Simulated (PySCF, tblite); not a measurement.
# C7H14Se: geometry, infrared bands and NMR shifts

Wanted: the infrared bands and NMR shifts of C7H14Se (`CCC/C(C)=C/[Se]C`), by calculation.

Computed with tblite 0.8.0 and PySCF 2.14.0, with density-fitted response routines of our own, on a single molecule in the gas phase. Atoms are numbered from 0 throughout.

### Step 1. The molecule as given

22 atoms, charge 0, multiplicity 1; geometry from: force field or distance geometry start.

Bonds of the start (Å): C0–C1 1.51, C1–C2 1.55, C2–C3 1.50, C3–C4 1.52, C3–C5 1.34, C5–Se6 1.94, Se6–C7 1.94, C0–H8 1.11, C0–H9 1.12, C0–H10 1.11, C1–H11 1.10, C1–H12 1.12, C2–H13 1.11, C2–H14 1.10, C4–H15 1.11, C4–H16 1.11, C4–H17 1.11, C5–H18 1.08, C7–H19 1.11, C7–H20 1.12, C7–H21 1.11.

### Step 2. Relaxing the molecule with GFN2-xTB

Job settings and geometry (Å):

```
{"job": {"kind": "relax", "xc": "GFN2-xTB", "basis": "xTB"}, "charge": 0, "multiplicity": 1}
C     -3.060400     0.317800    -0.877300
C     -1.584200     0.385400    -0.561600
C     -1.174600    -0.719600     0.447100
C      0.289100    -0.628500     0.766700
C      0.724200    -0.091800     2.119700
C      1.189400    -1.067700    -0.128500
Se     3.101000    -0.999900     0.171200
C      3.237300     0.726500    -0.713200
H     -3.320400    -0.663800    -1.328600
H     -3.675400     0.466800     0.049800
H     -3.327600     1.121900    -1.601000
H     -1.006600     0.259300    -1.493500
H     -1.349400     1.379700    -0.109800
H     -1.788200    -0.605700     1.364700
H     -1.418400    -1.709200     0.021100
H      1.373900     0.797900     1.977900
H     -0.143600     0.228100     2.728600
H      1.281700    -0.873900     2.674600
H      0.860400    -1.470800    -1.070100
H      4.293400     1.059300    -0.704000
H      2.603900     1.477300    -0.183300
H      2.884300     0.630200    -1.766300
```

Started as:

```sh
$ OMP_NUM_THREADS=1 python probes_run.py task.json out
```

The driver reads the jobs from task.json and runs them one after another.

Log:

```text
step      E/eV     max force
  0    -687.45342    1.079
  1    -687.55874    0.876
  2    -687.59582    0.503
  3    -687.60587    0.180
  4    -687.61064    0.133
  5    -687.61249    0.090
  6    -687.61423    0.104
  7    -687.61586    0.090
  8    -687.61716    0.075
  9    -687.61810    0.066
 10    -687.61914    0.070
 11    -687.62051    0.097
 12    -687.62197    0.112
 13    -687.62304    0.083
 14    -687.62374    0.056
 15    -687.62436    0.068
 16    -687.62508    0.074
 17    -687.62579    0.067
 18    -687.62630    0.055
 19    -687.62663    0.050
 20    -687.62692    0.041
 21    -687.62724    0.046
 22    -687.62760    0.052
 23    -687.62797    0.039
 24    -687.62832    0.046
 25    -687.62865    0.040
 26    -687.62902    0.053
 27    -687.62946    0.058
 28    -687.63001    0.061
 29    -687.63062    0.062
 30    -687.63132    0.061
 31    -687.63217    0.073
 32    -687.63316    0.090
 33    -687.63403    0.075
 34    -687.63457    0.049
 35    -687.63493    0.039
 36    -687.63528    0.048
 37    -687.63570    0.061
 38    -687.63620    0.065
 39    -687.63670    0.050
 40    -687.63723    0.061
 41    -687.63790    0.066
 42    -687.63884    0.083
 43    -687.64009    0.115
 44    -687.64158    0.108
 45    -687.64334    0.083
 46    -687.64558    0.130
 47    -687.64838    0.157
 48    -687.65147    0.169
 49    -687.65406    0.173
 50    -687.65228    0.228
 51    -687.65745    0.117
 52    -687.65869    0.102
 53    -687.66121    0.066
 54    -687.66257    0.072
 55    -687.66414    0.075
 56    -687.66498    0.071
 57    -687.66561    0.060
 58    -687.66623    0.058
 59    -687.66686    0.056
 60    -687.66776    0.049
 61    -687.66825    0.040
 62    -687.66900    0.054
 63    -687.66960    0.059
 64    -687.67030    0.050
 65    -687.67106    0.057
 66    -687.67187    0.062
 67    -687.67257    0.060
 68    -687.67313    0.051
 69    -687.67360    0.058
 70    -687.67408    0.053
 71    -687.67461    0.049
 72    -687.67512    0.040
 73    -687.67552    0.045
 74    -687.67606    0.046
 75    -687.67679    0.066
 76    -687.67777    0.074
 77    -687.67896    0.083
 78    -687.68019    0.088
 79    -687.68161    0.069
 80    -687.68315    0.099
 81    -687.68533    0.114
 82    -687.68760    0.124
 83    -687.69029    0.129
 84    -687.69226    0.175
 85    -687.69467    0.143
 86    -687.69690    0.130
 87    -687.70029    0.099
 88    -687.70240    0.116
 89    -687.70587    0.132
 90    -687.70780    0.182
 91    -687.71024    0.132
 92    -687.71180    0.114
 93    -687.71395    0.102
 94    -687.71644    0.132
 95    -687.71945    0.129
 96    -687.72175    0.091
 97    -687.72375    0.123
 98    -687.72562    0.136
 99    -687.72847    0.123
100    -687.73195    0.111
101    -687.73456    0.138
102    -687.73748    0.140
103    -687.74040    0.135
104    -687.74454    0.138
105    -687.74764    0.129
106    -687.74104    0.445
107    -687.75334    0.235
108    -687.75636    0.106
109    -687.76238    0.166
110    -687.76558    0.288
111    -687.77013    0.141
112    -687.77397    0.114
113    -687.77899    0.147
114    -687.78190    0.189
115    -687.78390    0.100
116    -687.78766    0.156
117    -687.78996    0.121
118    -687.79182    0.090
119    -687.79301    0.063
120    -687.79376    0.058
121    -687.79447    0.041
122    -687.79509    0.047
123    -687.79563    0.051
124    -687.79620    0.042
125    -687.79676    0.036
126    -687.79720    0.041
127    -687.79753    0.039
128    -687.79788    0.035
129    -687.79830    0.041
130    -687.79882    0.047
131    -687.79939    0.049
132    -687.79995    0.050
133    -687.80047    0.053
134    -687.80096    0.049
135    -687.80143    0.053
136    -687.80185    0.048
137    -687.80220    0.043
138    -687.80253    0.048
139    -687.80295    0.044
140    -687.80357    0.073
141    -687.80441    0.079
142    -687.80541    0.086
143    -687.80627    0.071
144    -687.80706    0.087
145    -687.80776    0.058
146    -687.80861    0.049
147    -687.80927    0.044
148    -687.80973    0.054
149    -687.81023    0.043
150    -687.81056    0.036
151    -687.81080    0.038
152    -687.81099    0.034
153    -687.81119    0.034
154    -687.81137    0.037
155    -687.81165    0.043
156    -687.81199    0.037
157    -687.81231    0.033
158    -687.81257    0.034
159    -687.81279    0.035
160    -687.81304    0.035
161    -687.81330    0.033
162    -687.81360    0.035
163    -687.81385    0.042
164    -687.81411    0.044
165    -687.81457    0.049
166    -687.81515    0.053
167    -687.81577    0.050
168    -687.81625    0.039
169    -687.81657    0.034
170    -687.81675    0.034
171    -687.81679    0.049
172    -687.81698    0.025
173    -687.81708    0.020
174    -687.81719    0.013
175    -687.81724    0.012
176    -687.81729    0.013
177    -687.81734    0.012
178    -687.81738    0.011
179    -687.81741    0.009
```

The steps of the relaxation: (not every step is listed)

| step | energy from step 0 (eV) | largest force (eV/Å) |
| --- | --- | --- |
| 0 | 0.0000 | 1.0790 |
| 1 | -0.1053 | 0.8762 |
| 2 | -0.1424 | 0.5027 |
| 3 | -0.1524 | 0.1804 |
| 4 | -0.1572 | 0.1329 |
| 5 | -0.1591 | 0.0901 |
| 6 | -0.1608 | 0.1039 |
| 7 | -0.1624 | 0.0899 |
| 8 | -0.1637 | 0.0748 |
| 24 | -0.1749 | 0.0458 |
| 40 | -0.1838 | 0.0614 |
| 56 | -0.2116 | 0.0715 |
| 72 | -0.2217 | 0.0404 |
| 88 | -0.2490 | 0.1156 |
| 104 | -0.2911 | 0.1378 |
| 120 | -0.3403 | 0.0578 |
| 136 | -0.3484 | 0.0484 |
| 152 | -0.3576 | 0.0338 |
| 168 | -0.3628 | 0.0390 |
| 174 | -0.3638 | 0.0129 |
| 175 | -0.3638 | 0.0123 |
| 176 | -0.3639 | 0.0131 |
| 177 | -0.3639 | 0.0117 |
| 178 | -0.3640 | 0.0107 |
| 179 | -0.3640 | 0.0085 |

Distances of close pairs at the start and the end, largest changes first:

| bond | before (Å) | after (Å) | change (Å) |
| --- | --- | --- | --- |
| C0–H9 | 1.122 | 1.088 | -0.034 |
| C5–Se6 | 1.936 | 1.907 | -0.030 |
| C7–H20 | 1.116 | 1.088 | -0.028 |
| C7–H21 | 1.115 | 1.088 | -0.027 |
| C0–H10 | 1.114 | 1.088 | -0.027 |
| C1–H12 | 1.117 | 1.091 | -0.026 |
| C3–C4 | 1.519 | 1.495 | -0.024 |
| C0–H8 | 1.111 | 1.088 | -0.023 |

The next job starts from the end point, and lists it.

### Step 3. Harmonic vibrations with GFN2-xTB

Job settings and geometry (Å):

```
{"job": {"kind": "ir", "xc": "GFN2-xTB", "basis": "xTB"}, "charge": 0, "multiplicity": 1}
C     -3.306238     0.122969    -0.677643
C     -1.979347     0.528468    -0.049176
C     -1.074347    -0.687433     0.186028
C      0.257317    -0.283230     0.758737
C      0.299122    -0.001777     2.226693
C      1.321554    -0.161204    -0.027952
Se     3.058101     0.393078     0.530945
C      3.940901     0.157513    -1.191222
H     -3.141757    -0.366319    -1.635493
H     -3.840953    -0.567884    -0.028851
H     -3.934302     0.995793    -0.841532
H     -1.462826     1.233715    -0.703939
H     -2.168165     1.032081     0.900601
H     -1.573057    -1.374068     0.873990
H     -0.929298    -1.206071    -0.764199
H      1.319200     0.225599     2.538146
H     -0.335739     0.848606     2.472161
H     -0.059231    -0.862511     2.790580
H      1.273797    -0.365831    -1.088929
H      4.973742     0.473399    -1.073624
H      3.446697     0.776431    -1.936608
H      3.904419    -0.891938    -1.474667
```

Log:

```text
mode    cm-1     km/mol
  1       4.9      0.43
  2      44.5      1.78
  3      63.9      0.14
  4      83.1      0.89
  5     114.1      0.23
  6     141.1      0.18
  7     150.4      0.44
  8     214.2      1.20
  9     233.5      0.07
 10     260.8      0.17
 11     271.3      0.16
 12     344.8      0.60
 13     449.1      1.16
 14     534.7      1.89
 15     576.0     20.48
 16     687.5      7.27
 17     758.8     16.18
 18     783.6      6.61
 19     870.3     13.52
 20     880.4      9.28
 21     882.6     14.08
 22     900.2      1.10
 23     951.2      2.58
 24    1012.5      5.72
 25    1031.6      0.82
 26    1092.8      0.15
 27    1100.5      3.07
 28    1112.5     10.15
 29    1156.1     47.39
 30    1227.5      1.29
 31    1267.2      7.17
 32    1283.0      2.70
 33    1286.8     13.92
 34    1288.4      9.52
 35    1350.7      2.56
 36    1398.9     10.55
 37    1416.2      0.94
 38    1436.2      8.05
 39    1440.0      4.15
 40    1462.4      2.76
 41    1469.1      1.77
 42    1485.9      1.10
 43    1495.2      0.55
 44    1503.8      3.03
 45    1506.4      1.79
 46    1672.8     18.03
 47    2962.2      7.04
 48    2975.6     23.23
 49    2977.9     47.07
 50    2989.0     36.38
 51    2997.3     31.71
 52    3000.5     18.76
 53    3002.0     35.99
 54    3009.4     16.81
 55    3014.1     24.19
 56    3028.6     56.30
 57    3031.3     52.42
 58    3032.6      8.80
 59    3036.7     34.90
 60    3039.5     36.39
```

The strongest bands and the atoms that carry them (share of the mass-weighted mode):

| cm⁻¹ | km/mol | atoms |
| --- | --- | --- |
| 1156 | 47.4 | H18 52 %, C3 17 % |
| 2978 | 47.1 | H11 50 %, H14 30 % |
| 2989 | 36.4 | H12 58 %, H11 25 % |
| 3002 | 36.0 | H15 30 %, H17 19 %, H21 18 %, H20 15 % |
| 3029 | 56.3 | H9 54 %, H8 34 % |
| 3031 | 52.4 | H8 36 %, H10 32 %, H9 21 % |
| 3037 | 34.9 | H10 60 %, H8 20 %, H9 17 % |
| 3040 | 36.4 | H18 68 %, H19 23 % |

### Step 4. NMR shieldings: PBE0/pcSseg-1

The job, as its differences from that of step 3:

```diff
@@ -1,2 +1,2 @@
-{"job": {"kind": "ir", "xc": "GFN2-xTB", "basis": "xTB"}, "charge": 0, "multiplicity": 1}
+{"job": {"kind": "nmr", "xc": "PBE0", "basis": "pcSseg-1"}, "charge": 0, "multiplicity": 1}
 C     -3.306238     0.122969    -0.677643
```

With the program's defaults for keys left out, this is: GIAO PBE0/pcSseg-1 NMR shielding, non-relativistic, gas phase.

Log:

```text
coarse grid: 78200 points
cycle   1  E = -2675.7297774135  dE = -3.378e-01  |g| = 7.856e-01  |ddm| = 4.219e+00
cycle   2  E = -2675.7201937453  dE =  9.584e-03  |g| = 6.313e-01  |ddm| = 8.975e-01
cycle   3  E = -2675.7850594236  dE = -6.487e-02  |g| = 1.635e-01  |ddm| = 6.652e-01
cycle   4  E = -2675.7913506128  dE = -6.291e-03  |g| = 6.000e-02  |ddm| = 2.405e-01
cycle   5  E = -2675.7922414408  dE = -8.908e-04  |g| = 1.410e-02  |ddm| = 6.281e-02
cycle   6  E = -2675.7922908727  dE = -4.943e-05  |g| = 3.920e-03  |ddm| = 1.751e-02
cycle   7  E = -2675.7922946884  dE = -3.816e-06  |g| = 1.159e-03  |ddm| = 4.693e-03
final grid: 166744 points
cycle   8  E = -2675.7922950606  dE =  1.883e-07  |g| = 1.563e-03  |ddm| = 3.720e-03
cycle   9  E = -2675.7922941702  dE =  8.904e-07  |g| = 2.408e-03  |ddm| = 3.830e-03
cycle  10  E = -2675.7922956570  dE = -1.487e-06  |g| = 2.806e-04  |ddm| = 2.379e-03
cycle  11  E = -2675.7922956753  dE = -1.830e-08  |g| = 3.229e-05  |ddm| = 2.326e-04
cycle  12  E = -2675.7922956756  dE = -2.533e-10  |g| = 9.952e-06  |ddm| = 4.676e-05
converged SCF energy = -2675.7922956756

GIAO shielding tensors (ppm)
atom      isotropic    diamagn.    paramagn.     s11        s22        s33       span
  0 C      169.647     245.019     -75.372    159.066    162.242    187.633     28.567
  1 C      157.073     249.005     -91.932    139.782    161.172    170.266     30.484
  2 C      139.608     250.073    -110.465    121.272    131.423    166.128     44.856
  3 C       42.785     261.014    -218.229    -71.065     42.992    156.428    227.493
  4 C      164.512     247.258     -82.746    149.632    160.508    183.396     33.765
  5 C       54.516     256.405    -201.890    -28.995     86.084    106.458    135.453
  6 Se    1627.020    2999.071   -1372.052   1256.529   1533.975   2090.556    834.026
  7 C      171.739     247.703     -75.964    151.674    173.897    189.646     37.972
  8 H       30.782      29.347       1.434     26.407     29.366     36.572     10.165
  9 H       30.845      28.270       2.574     26.548     29.042     36.944     10.395
 10 H       30.430      27.081       3.349     25.822     27.541     37.927     12.105
 11 H       30.554      33.530      -2.976     25.625     31.463     34.574      8.949
 12 H       30.053      32.690      -2.638     24.738     31.506     33.913      9.175
 13 H       29.867      33.850      -3.983     26.261     30.144     33.196      6.935
 14 H       29.599      34.957      -5.358     25.193     31.203     32.400      7.206
 15 H       29.911      30.919      -1.009     23.297     32.289     34.146     10.849
 16 H       29.753      30.632      -0.879     25.347     28.946     34.966      9.619
 17 H       30.121      29.646       0.475     26.022     27.967     36.373     10.350
 18 H       26.166      37.018     -10.852     21.728     24.762     32.009     10.282
 19 H       30.011      27.408       2.603     24.219     26.649     39.164     14.945
 20 H       29.450      30.295      -0.845     23.364     27.420     37.564     14.200
 21 H       29.344      29.386      -0.042     23.271     27.043     37.718     14.446
```

It took 61 s on 1 thread of Arm Neoverse V2, shared host; peak memory 1.1 GiB.

The references, computed at this level on geometries of the same kind, shield at (ppm): ¹H TMS 31.72, ¹³C TMS 186.9, ⁷⁷Se Me2Se 1758. Their shielding less the atom's gives the shift. The references are single molecules in the gas phase. Atoms listed in one row are averaged.

| atoms | environment | σ (ppm) | δ (ppm) |
| --- | --- | --- | --- |
| C3 | fully substituted alkene carbon | 42.8 | 144.1 |
| C5 | alkene CH | 54.5 | 132.4 |
| C2 | allylic sp3 CH2 | 139.6 | 47.3 |
| C1 | sp3 CH2 | 157.1 | 29.9 |
| C4 | allylic methyl carbon | 164.5 | 22.4 |
| C0 | methyl carbon | 169.6 | 17.3 |
| C7 | methyl carbon bonded to Se | 171.7 | 15.2 |
| H18 | hydrogen on an alkene CH | 26.17 | 5.55 |
| H19, H20, H21 | hydrogen on a methyl carbon bonded to Se | 29.60 | 2.12 |
| H13, H14 | hydrogen on an allylic sp3 CH2 | 29.73 | 1.98 |
| H15, H16, H17 | hydrogen on an allylic methyl carbon | 29.93 | 1.79 |
| H11, H12 | hydrogen on an sp3 CH2 | 30.30 | 1.41 |
| H8, H9, H10 | hydrogen on a methyl carbon | 30.69 | 1.03 |
| Se6 | selenium bonded to 2 C | 1627 | 131 |

Charges from the same density, by scheme (e):

| atoms | Mulliken | IAO | Hirshfeld | ESP fit |
| --- | --- | --- | --- | --- |
| C0 | -0.26 | -0.42 | -0.12 | -0.42 |
| C1 | -0.27 | -0.24 | -0.06 | 0.29 |
| C2 | -0.13 | -0.25 | -0.07 | -0.12 |
| C3 | -0.34 | 0.01 | 0.00 | 0.11 |
| C4 | -0.15 | -0.42 | -0.12 | -0.52 |
| C5 | -0.14 | -0.32 | -0.10 | -0.39 |
| Se6 | -0.07 | 0.18 | 0.04 | -0.05 |
| C7 | -0.35 | -0.54 | -0.13 | -0.55 |

Mayer bond orders: C0–C1 1.06, C1–C2 1.00, C2–C3 1.07, C3–C4 1.07, C3–C5 1.80, C5–Se6 1.04, Se6–C7 1.03.

Orbitals, density, ELF and potential are computed afterwards from the orbital file.

Frontier orbitals at PBE0/pcSseg-1, with the share of their density that lies nearest to each atom:

| orbital | energy (eV) | lies on |
| --- | --- | --- |
| HOMO | -5.58 | Se6 57 %; C3 18 %; C5 9 % |
| LUMO | 0.50 | Se6 25 %; C5 13 %; C3, C7 about 10 % each |

ELF in a plane through or near 7 of the atoms.

Values, 10 rows by 14 columns:
```
0.00 0.00 0.00 0.00 0.00 0.00 0.00 0.00 0.00 0.00 0.00 0.00 0.00 0.00
0.00 0.00 0.00 0.00 0.00 0.00 0.00 0.00 0.00 0.00 0.00 0.00 0.00 0.00
0.00 0.00 0.00 0.02 0.01 0.00 0.00 0.00 0.00 0.63 0.17 0.00 0.00 0.00
0.00 0.00 0.08 0.38 0.38 0.13 0.70 0.01 0.01 0.98 0.65 0.04 0.00 0.00
0.00 0.05 0.93 0.30 0.48 0.68 0.86 0.12 0.54 0.72 0.90 0.36 0.00 0.00
0.00 0.00 0.28 0.36 0.31 0.85 0.75 0.84 0.81 0.20 0.88 0.49 0.00 0.00
0.00 0.00 0.01 0.76 0.74 0.31 0.40 0.80 0.03 0.01 0.00 0.00 0.00 0.00
0.00 0.00 0.00 0.32 0.58 0.11 0.93 0.77 0.10 0.00 0.00 0.00 0.00 0.00
0.00 0.00 0.00 0.00 0.00 0.06 0.30 0.43 0.04 0.00 0.00 0.00 0.00 0.00
0.00 0.00 0.00 0.00 0.00 0.00 0.00 0.00 0.00 0.00 0.00 0.00 0.00 0.00
```
The map spans 15.3 Å across and 10.6 Å up, centred on the molecule. Atoms in the plane (x, y in Å): C0 (3.2, 1.1), C3 (-0.2, -0.7), C4 (-0.1, -2.2), C5 (-1.3, 0.0), C7 (-4.0, 0.9), H8 (3.0, 2.0), H18 (-1.4, 1.0).

On the surface of density 0.002 e/bohr³ the electrostatic potential runs from -1.05 V near Se6 to 0.85 V near H19.

### Step 5. What came out

| quantity | value |
| --- | --- |
| strongest single infrared mode (GFN2-xTB) | 3029 cm⁻¹, 56 km/mol |
| zero-point energy (GFN2-xTB) | 118.4 kcal/mol |
| ¹³C shifts against TMS (PBE0/pcSseg-1) | 144.1, 132.4, 47.3, 29.9, 22.4, 17.3, 15.2 ppm |
| ¹H shifts against TMS (PBE0/pcSseg-1, means over atoms taken as alike) | 5.55, 2.12, 1.98, 1.79, 1.41, 1.03 ppm |
| ⁷⁷Se shifts against Me2Se (PBE0/pcSseg-1) | 131 ppm |
| surface potential, least and greatest | -1.05 V and 0.85 V |

In words: Relaxing lowered the energy by 0.364 eV in 179 steps; the close pair that moved most is C0–H9, from 1.122 to 1.088 Å. All 60 modes are real, so the xTB geometry is a minimum. GFN2-xTB is a fitted tight-binding method: band positions and strengths are rough. Its intensities can rank the bands wrongly. The most deshielded hydrogen is H18 (hydrogen on an alkene CH), at 5.55 ppm: olefinic region. At PBE0/pcSseg-1: The widest tensor belongs to Se6: span 834 ppm, with a paramagnetic part of -1372 ppm. Spin-orbit coupling is left out, which matters for shieldings and couplings at and beside the heavy atoms.
